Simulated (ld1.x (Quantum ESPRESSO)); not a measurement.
# Cu: generating and testing an RRKJ potential

Task: generate the file, and judge it by its errors in other configurations, its logarithmic derivatives, its ghosts and its cutoff.

Program: ld1.x (Quantum ESPRESSO) 7.5. Reference atom: PBE, scalar-relativistic, spherical and spin-unpolarised. All values are calculated.

**1. The atom and the settings**

Typed settings, in words:

```json
{
 "element": "copper (Cu, Z = 29)",
 "type": "norm-conserving RRKJ (Kleinman–Bylander form)",
 "frozen core": "[Ne] 3s2",
 "valence charge": "17",
 "reference configuration": "3p6 3d10 4s1 4p0",
 "partial waves": "4s (bound): rc 1.95 bohr; 3d (bound): rc 0.85 bohr; 3p (bound): rc 0.70 bohr",
 "local potential": "the p channel",
 "core correction": "Bessel-smoothed model core inside 0.65 bohr"
}
```

The outer shells as boxes (Hund's rule for the drawing; the calculation is spin-unpolarised):

```
[Ne] core
3s [↑↓]
3p [↑↓][↑↓][↑↓]
3d [↑↓][↑↓][↑↓][↑↓][↑↓]
4s [↑ ]
4p [  ][  ][  ]
```

**2. Generating the potential**

Contents of Cu.in:

```
 &input
   title='Cu', zed=29., rel=1, dft='PBE', iswitch=3,
   config='[Ar] 3d10 4s1 4p0',
   nld=3, rlderiv=2.15, eminld=-7.0, emaxld=5.0, deld=0.02
 /
 &inputp
   pseudotype=2, tm=.false., rho0=0.001, lloc=1,
   nlcc=.true., new_core_ps=.true., rcore=0.65,
   file_pseudopw='Cu.UPF', file_wfcaegen='ae.wfc', file_wfcncgen='nc.wfc', file_beta='beta', file_chi='chi'
 /
3
4S  1  0   1.00   0.00  1.95  1.95  0.0
3D  3  2  10.00   0.00  0.85  0.85  0.0
3P  2  1   6.00   0.00  0.70  0.70  0.0
 &test
   configts(1)='3p6 3d10 4s1 4p0'
 /
```

Launch:

```console
$ ld1.x < Cu.in > Cu.out
```

The output, Cu.out (without the banner and most projector matrices):

```text
     Program LD1 v.7.5
     --------------------------- All-electron run ----------------------------

     Cu
     scalar relativistic calculation

     atomic number is 29.00
     dft =PBE   lsd =0 sic =0 latt =0  beta=0.20 tr2=1.0E-14
     Exchange-correlation= PBE
                           (   1   4   3   4   0   0   0)
     mesh =1199 r(mesh) = 100.25372 a.u. xmin = -7.00 dx = 0.01250
     1 Ry =  13.60569312 eV, c = 137.03599908

     n l     nl                  e(Ry)          e(Ha)          e(eV)
     1 0     1S 1( 2.00)      -650.5489      -325.2745     -8851.1694
     2 0     2S 1( 2.00)       -78.0904       -39.0452     -1062.4738
     2 1     2P 1( 6.00)       -67.3965       -33.6983      -916.9763
     3 0     3S 1( 2.00)        -8.4305        -4.2153      -114.7030
     3 1     3P 1( 6.00)        -5.3024        -2.6512       -72.1430
     3 2     3D 1(10.00)        -0.3703        -0.1851        -5.0378
     4 0     4S 1( 1.00)        -0.3388        -0.1694        -4.6093
     4 1     4P 1( 0.00)        -0.0512        -0.0256        -0.6967

     final scf error:  5.3E-15 reached in  32 iterations

     Etot =   -3309.701531 Ry,   -1654.850765 Ha,  -45030.783357 eV

     Ekin =    3358.932341 Ry,    1679.466170 Ha,   45700.602648 eV
     Encl =   -7969.314771 Ry,   -3984.657386 Ha, -108428.051175 eV
     Eh   =    1435.751702 Ry,     717.875851 Ha,   19534.397054 eV
     Exc  =    -135.070802 Ry,     -67.535401 Ha,   -1837.731883 eV

     normalization and overlap integrals

     s(1S/1S) =  1.000000  <r> =   0.0521  <r2> =    0.0037  r(max) =   0.0341
     s(2S/2S) =  1.000000  <r> =   0.2352  <r2> =    0.0653  r(max) =   0.1960
     s(2P/2P) =  1.000000  <r> =   0.2064  <r2> =    0.0523  r(max) =   0.1585
     s(3S/3S) =  1.000000  <r> =   0.7119  <r2> =    0.5863  r(max) =   0.6112
     s(3P/3P) =  1.000000  <r> =   0.7494  <r2> =    0.6650  r(max) =   0.6189
     s(3D/3D) =  1.000000  <r> =   1.0474  <r2> =    1.5756  r(max) =   0.6036
     s(4S/4S) =  1.000000  <r> =   2.9362  <r2> =   10.2155  r(max) =   2.2710
     s(4P/4P) =  1.000000  <r> =   5.1791  <r2> =   33.4210  r(max) =   3.6517

     ------------------------ End of All-electron run ------------------------

     --------------------- Generating NC pseudopotential ---------------------

      Generating local pot.: lloc=1, matching radius rcloc =   0.7000

      Computing core charge for nlcc:

       r > 0.65 : true rho core
      Core charge pseudized with two Bessel functions
      Integrated core pseudo-charge :   2.74

      Wfc   4S  rcut= 1.930  Estimated cut-off energy=       11.39 Ry
      Using 4 Bessel functions for this wfc, rho(0) = 0.001
      This function has    0 nodes for 0 < r <    1.930

      Wfc   3D  rcut= 0.846  Estimated cut-off energy=      323.82 Ry
      This function has    0 nodes for 0 < r <    0.846

     ------------------- End of pseudopotential generation -------------------

     [... the all-electron block is printed once more ...]


     Computing logarithmic derivative in   2.14679
     Computing logarithmic derivative in   2.14679
     Computing the partial wave expansion
     R is outside the sphere for l=    0 j= 0.00
       no projector for channel:   1
     R is outside the sphere for l=    2 j= 0.00

     ---------------------- Testing the pseudopotential ----------------------

     Cu
     scalar relativistic calculation

     atomic number is 29.00   valence charge is 17.00
     dft =PBE   lsd =0 sic =0 latt =0  beta=0.20 tr2=1.0E-14
     mesh =1199 r(mesh) = 100.25372 xmin = -7.00 dx = 0.01250

     n l     nl             e AE (Ry)        e PS (Ry)    De AE-PS (Ry)
     2 1     3P   1( 6.00)       -5.30241       -5.30264        0.00023
     3 2     3D   1(10.00)       -0.37027       -0.37027       -0.00000
     1 0     4S   1( 1.00)       -0.33878       -0.33878        0.00000
     3 1     4P   1( 0.00)       -0.05121       -0.05138        0.00017

     eps = 2.2E-15  iter = 18

     Etot =   -3309.701531 Ry,   -1654.850765 Ha,  -45030.783357 eV
     Etotps =  -304.746299 Ry,    -152.373149 Ha,   -4146.284620 eV

     Ekin =     227.023939 Ry,     113.511970 Ha,    3088.818050 eV
     Encl =    -713.890282 Ry,    -356.945141 Ha,   -9712.972107 eV
     Ehrt =     272.089149 Ry,     136.044575 Ha,    3701.961464 eV
     Ecxc =     -40.417240 Ry,     -20.208620 Ha,    -549.904564 eV
     (Ecc =      -4.401368 Ry,      -2.200684 Ha,     -59.883656 eV)
     Epseu=     -49.551865 Ry,     -24.775932 Ha,    -674.187463 eV

     ---------------------- End of pseudopotential test ----------------------
```

Run time: 1.6 s. Hardware: 1 thread, shared host. (Generation and the later configuration tests together.)

Partial waves on a coarse radial grid (AE all-electron, PS pseudo):

```csv
r (bohr),3p AE,3p PS
0.098,-0.6170,0.0723
0.195,-0.4227,0.2731
0.292,0.2181,0.5636
0.390,0.7817,0.8788
0.488,1.1133,1.1253
0.585,1.2370,1.2373
0.682,1.2240,1.2240
0.780,1.1328,1.1328
0.878,1.0059,1.0059
0.975,0.8708,0.8708
1.072,0.7403,0.7403
1.170,0.6202,0.6202
1.268,0.5147,0.5147
1.365,0.4250,0.4250
1.463,0.3484,0.3484
1.560,0.2850,0.2850
1.658,0.2319,0.2319
1.755,0.1887,0.1887
1.852,0.1532,0.1532
1.950,0.1238,0.1238
2.047,0.1002,0.1002
2.145,0.0809,0.0809
2.242,0.0653,0.0653
2.340,0.0526,0.0526
2.438,0.0423,0.0423
2.535,0.0341,0.0341
```

**3. Configuration tests**

Contents of Cu.test.in:

```
 &input
   title='Cu', zed=29., rel=1, dft='PBE', iswitch=2,
   config='[Ar] 3d10 4s1 4p0'
 /
 &test
   file_pseudo='Cu.UPF', nconf=8,
   configts(1)='3p6 3d10 4s1 4p0',
   configts(2)='3p6 3d10 4s0 4p0',
   configts(3)='3p6 3d9 4s0 4p0',
   configts(4)='3p6 3d8 4s0 4p0',
   configts(5)='3p5 3d10 4s1 4p0',
   configts(6)='3p6 3d9 4s1 4p0',
   configts(7)='3p6 3d9 4s2 4p0',
   configts(8)='3p6 3d10 4s0.5 4p0'
 /
```

Launch:

```console
$ ld1.x < Cu.test.in > Cu.test.out
```

Cu.test.out, the pseudopotential blocks:

```text
     ---------------------- Testing the pseudopotential ----------------------

     Cu
     scalar relativistic calculation

     atomic number is 29.00   valence charge is 17.00
     dft =PBE   lsd =0 sic =0 latt =0  beta=0.20 tr2=1.0E-14
     mesh =1199 r(mesh) = 100.25372 xmin = -7.00 dx = 0.01250

     n l     nl             e AE (Ry)        e PS (Ry)    De AE-PS (Ry)
     2 1     3P   1( 6.00)       -5.30241       -5.30264        0.00023
     3 2     3D   1(10.00)       -0.37027       -0.37027       -0.00000
     1 0     4S   1( 1.00)       -0.33878       -0.33878        0.00000
     3 1     4P   1( 0.00)       -0.05121       -0.05138        0.00017

     eps = 3.9E-15  iter = 25

     Etot =   -3309.701531 Ry,   -1654.850765 Ha,  -45030.783357 eV
     Etotps =  -304.746303 Ry,    -152.373151 Ha,   -4146.284675 eV

     Ekin =     227.023934 Ry,     113.511967 Ha,    3088.817974 eV
     Encl =    -713.890283 Ry,    -356.945141 Ha,   -9712.972112 eV
     Ehrt =     272.089150 Ry,     136.044575 Ha,    3701.961480 eV
     Ecxc =     -40.417240 Ry,     -20.208620 Ha,    -549.904564 eV
     (Ecc =      -4.401368 Ry,      -2.200684 Ha,     -59.883656 eV)
     Epseu=     -49.551864 Ry,     -24.775932 Ha,    -674.187453 eV

     ---------------------- End of pseudopotential test ----------------------

     ---------------------- Testing the pseudopotential ----------------------

     Cu
     [...]
     n l     nl             e AE (Ry)        e PS (Ry)    De AE-PS (Ry)
     2 1     3P   1( 6.00)       -5.93825       -5.93506       -0.00319
     3 2     3D   1(10.00)       -1.00387       -1.00226       -0.00162
     1 0     4S   1( 0.00)       -0.87409       -0.87655        0.00247
     3 1     4P   1( 0.00)       -0.48142       -0.48253        0.00111

     eps = 9.3E-15  iter = 19

     Etot =   -3309.102669 Ry,   -1654.551334 Ha,  -45022.635421 eV
     Etotps =  -304.146380 Ry,    -152.073190 Ha,   -4138.122313 eV
     dEtot_ae =       0.598862 Ry
     dEtot_ps =       0.599923 Ry,   Delta E=      -0.001060 Ry

     [...]
     ---------------------- End of pseudopotential test ----------------------

     ---------------------- Testing the pseudopotential ----------------------

     Cu
     [...]
     n l     nl             e AE (Ry)        e PS (Ry)    De AE-PS (Ry)
     2 1     3P   1( 6.00)       -7.17487       -7.17281       -0.00206
     3 2     3D   1( 9.00)       -2.17762       -2.17578       -0.00184
     1 0     4S   1( 0.00)       -1.64243       -1.64150       -0.00093
     3 1     4P   1( 0.00)       -1.12816       -1.12972        0.00156

     eps = 7.0E-15  iter = 15

     Etot =   -3307.534761 Ry,   -1653.767381 Ha,  -45001.302955 eV
     Etotps =  -302.580350 Ry,    -151.290175 Ha,   -4116.815386 eV
     dEtot_ae =       2.166770 Ry
     dEtot_ps =       2.165953 Ry,   Delta E=       0.000817 Ry

     [...]
     ---------------------- End of pseudopotential test ----------------------

     ---------------------- Testing the pseudopotential ----------------------

     Cu
     [...]
     n l     nl             e AE (Ry)        e PS (Ry)    De AE-PS (Ry)
     2 1     3P   1( 6.00)       -8.65850       -8.66274        0.00425
     3 2     3D   1( 8.00)       -3.59499       -3.59661        0.00162
     1 0     4S   1( 0.00)       -2.53770       -2.52875       -0.00895  !
     3 1     4P   1( 0.00)       -1.91536       -1.91834        0.00298

     eps = 5.0E-15  iter = 21

     Etot =   -3304.666857 Ry,   -1652.333428 Ha,  -44962.283127 eV
     Etotps =  -299.712731 Ry,    -149.856365 Ha,   -4077.799439 eV
     dEtot_ae =       5.034674 Ry
     dEtot_ps =       5.033572 Ry,   Delta E=       0.001102 Ry

     [...]
     ---------------------- End of pseudopotential test ----------------------

     ---------------------- Testing the pseudopotential ----------------------

     Cu
     [...]
     n l     nl             e AE (Ry)        e PS (Ry)    De AE-PS (Ry)
     2 1     3P   1( 5.00)       -6.45223       -6.45212       -0.00011
     3 2     3D   1(10.00)       -1.44585       -1.45135        0.00550  !
     1 0     4S   1( 1.00)       -1.00631       -1.00139       -0.00492
     3 1     4P   1( 0.00)       -0.56762       -0.56820        0.00058

     eps = 7.6E-15  iter = 22

     Etot =   -3303.855838 Ry,   -1651.927919 Ha,  -44951.248655 eV
     Etotps =  -298.898916 Ry,    -149.449458 Ha,   -4066.726919 eV
     dEtot_ae =       5.845693 Ry
     dEtot_ps =       5.847387 Ry,   Delta E=      -0.001694 Ry

     [...]
     ---------------------- End of pseudopotential test ----------------------

     ---------------------- Testing the pseudopotential ----------------------

     Cu
     [...]
     n l     nl             e AE (Ry)        e PS (Ry)    De AE-PS (Ry)
     2 1     3P   1( 6.00)       -6.37323       -6.37852        0.00529  !
     3 2     3D   1( 9.00)       -1.38593       -1.38921        0.00328
     1 0     4S   1( 1.00)       -0.99920       -0.99615       -0.00305
     3 1     4P   1( 0.00)       -0.56486       -0.56562        0.00076

     eps = 3.7E-15  iter = 19

     Etot =   -3308.850568 Ry,   -1654.425284 Ha,  -45019.205425 eV
     Etotps =  -303.894061 Ry,    -151.947030 Ha,   -4134.689330 eV
     dEtot_ae =       0.850962 Ry
     dEtot_ps =       0.852242 Ry,   Delta E=      -0.001280 Ry

     [...]
     ---------------------- End of pseudopotential test ----------------------

     ---------------------- Testing the pseudopotential ----------------------

     Cu
     [...]
     n l     nl             e AE (Ry)        e PS (Ry)    De AE-PS (Ry)
     2 1     3P   1( 6.00)       -5.68196       -5.69317        0.01121  !
     3 2     3D   1( 9.00)       -0.69958       -0.70729        0.00771  !
     1 0     4S   1( 2.00)       -0.42717       -0.42454       -0.00263
     3 1     4P   1( 0.00)       -0.08609       -0.08713        0.00104

     eps = 1.1E-15  iter = 24

     Etot =   -3309.556741 Ry,   -1654.778371 Ha,  -45028.813395 eV
     Etotps =  -304.597295 Ry,    -152.298647 Ha,   -4144.257319 eV
     dEtot_ae =       0.144790 Ry
     dEtot_ps =       0.149008 Ry,   Delta E=      -0.004218 Ry

     [...]
     ---------------------- End of pseudopotential test ----------------------

     ---------------------- Testing the pseudopotential ----------------------

     Cu
     [...]
     n l     nl             e AE (Ry)        e PS (Ry)    De AE-PS (Ry)
     2 1     3P   1( 6.00)       -5.60357       -5.60218       -0.00138
     3 2     3D   1(10.00)       -0.67108       -0.67026       -0.00082
     1 0     4S   1( 0.50)       -0.59517       -0.59603        0.00086
     3 1     4P   1( 0.00)       -0.25132       -0.25174        0.00042

     eps = 5.4E-15  iter = 20

     Etot =   -3309.469123 Ry,   -1654.734561 Ha,  -45027.621283 eV
     Etotps =  -304.513678 Ry,    -152.256839 Ha,   -4143.119661 eV
     dEtot_ae =       0.232408 Ry
     dEtot_ps =       0.232624 Ry,   Delta E=      -0.000216 Ry

     [...]
     ---------------------- End of pseudopotential test ----------------------
```

Excitation and ionisation energies from 3p6 3d10 4s1 4p0, with the error of the potential.

```csv
valence configuration,charge,ΔE all-electron (eV),error AE − PS (meV)
3p6 3d10 4s0 4p0,+1,8.148,-14
3p6 3d9 4s0 4p0,+2,29.480,+11
3p6 3d8 4s0 4p0,+3,68.500,+15
3p5 3d10 4s1 4p0,+1,79.535,-23
3p6 3d9 4s1 4p0,+1,11.578,-17
3p6 3d9 4s2 4p0,0,1.970,-57
3p6 3d10 4s0.5 4p0,+0.5,3.162,-2.9
```

**4. Scattering by logarithmic derivatives**

Taken from the files of the generation run. The phase is arctan(r·u′/u) with u = r·R, unwrapped, with energies in Ry. A pole is an energy at which the radial function vanishes at the test radius. The pseudo phase is shifted by a multiple of π to meet the all-electron one at the reference energy. Levels narrower than the energy grid can be missing from the poles. The last column is the largest difference on the grid between −1 and +1 Ry.

| channel | radius (bohr) | reference (Ry) | poles AE | poles PS | window around the reference with phases within 0.05 rad (Ry) | largest difference near zero (rad) |
| --- | --- | --- | --- | --- | --- | --- |
| s | 2.15 | -0.34 | 3.01 | 2.86 | the whole range | 0.005 |
| p | 2.15 | -5.30 | -5.27, 4.34 | -5.27, 4.32 | the whole range | 0.007 |
| d | 2.15 | -0.37 | -0.14 | -0.14 | the whole range | 0.001 |

Phases (rad) along the scan:

```csv
E (Ry),p AE,p PS,d AE,d PS
-7.00,1.384,1.384,1.400,1.400
-6.48,1.373,1.373,1.394,1.394
-5.96,1.356,1.356,1.387,1.387
-5.44,1.255,1.254,1.379,1.379
-4.92,-1.757,-1.757,1.370,1.370
-4.40,-1.787,-1.787,1.359,1.359
-3.88,-1.807,-1.807,1.346,1.347
-3.36,-1.828,-1.829,1.331,1.331
-2.84,-1.853,-1.854,1.311,1.312
-2.32,-1.885,-1.885,1.285,1.285
-1.80,-1.928,-1.928,1.246,1.246
-1.28,-1.988,-1.988,1.174,1.174
-0.76,-2.082,-2.083,0.923,0.923
-0.24,-2.248,-2.249,-1.432,-1.432
0.28,-2.585,-2.588,-1.785,-1.785
0.80,-3.264,-3.271,-1.911,-1.910
1.32,-3.952,-3.958,-2.041,-2.039
1.84,-4.298,-4.301,-2.247,-2.244
2.36,-4.468,-4.471,-2.668,-2.658
2.88,-4.567,-4.569,-3.438,-3.419
3.40,-4.632,-4.634,-4.048,-4.036
3.92,-4.680,-4.682,-4.333,-4.326
4.44,-4.719,-4.721,-4.479,-4.473
4.96,-4.753,-4.755,-4.566,-4.562
```

**5. Cutoff and ghost test in a Bessel basis**

This step uses the generator's waves and projectors in a separate script. Basis: spherical Bessel functions vanishing at 20 bohr, q² up to the cutoff; potential fixed at the reference.

All-electron valence levels (Ry): 4s -0.3388, 3d -0.3703, 3p -5.3024, 4p -0.0512. The lowest levels of each channel (Ry) by cutoff; the last column sums, over occupied levels, occupation times the distance from the level at 400 Ry. A positive value at high cutoff is not a bound level.

```csv
cutoff (Ry),s #1,s #2,d #1,p #1,p #2,f #1,Σ f·Δε (mRy)
8,-0.3337,0.0071,0.0630,-1.1608,0.0048,0.1122,29189.6
15,-2.7381,-0.3346,0.0629,-2.5951,-0.0142,0.1122,20582.0
25,-6.0208,-0.3372,0.0628,-3.9620,-0.0307,0.1122,12377.3
40,-7.4622,-0.3387,0.0627,-4.9059,-0.0441,0.1122,6710.8
55,-7.5909,-0.3388,0.0625,-5.2106,-0.0494,0.1122,4880.4
90,-7.6137,-0.3388,0.0605,-5.2786,-0.0510,0.1122,4452.9
120,-7.6466,-0.3388,-0.0712,-5.2854,-0.0510,0.1122,3094.3
180,-7.6638,-0.3388,-0.3490,-5.3003,-0.0512,0.1122,226.8
230,-7.6640,-0.3388,-0.3698,-5.3021,-0.0513,0.1122,8.7
260,-7.6645,-0.3388,-0.3702,-5.3022,-0.0513,0.1122,4.3
400,-7.6655,-0.3388,-0.3704,-5.3026,-0.0513,0.1122,0.0
```

The sum stays within 10 mRy from 230 Ry and within 1 mRy only somewhere over 300 Ry. The sum leaves out empty levels, which can need more. Ghost test: ghost state, bound below the all-electron valence or empty levels of the same l: s at -104.3 eV.

**6. Results**

| quantity | value |
| --- | --- |
| cutoffs for 10 and 1 mRy, occupied levels | 230 Ry and over 300 Ry |
| bound ghosts | s at -104.30 eV |
| largest test error (AE − PS) | -57 meV, for 3p6 3d9 4s2 4p0 |
| largest phase difference near zero energy, channels read | 0.007 rad |

In words: It has a bound ghost (s), a state that the atom doesn't have, and that rules the file out. The worst unpolarised test, 3p6 3d9 4s2 4p0, is off by 57 meV on 2.0 eV; by total energies transferability rates as fair. It counts as very hard, with 230 Ry needed at the looser tolerance. The tighter tolerance needs over 300 Ry, and converged work needs a cutoff nearer that. Near zero energy the phases of the channels with partial waves agree within 0.007 rad. All of this concerns the isolated atom, not yet a solid.
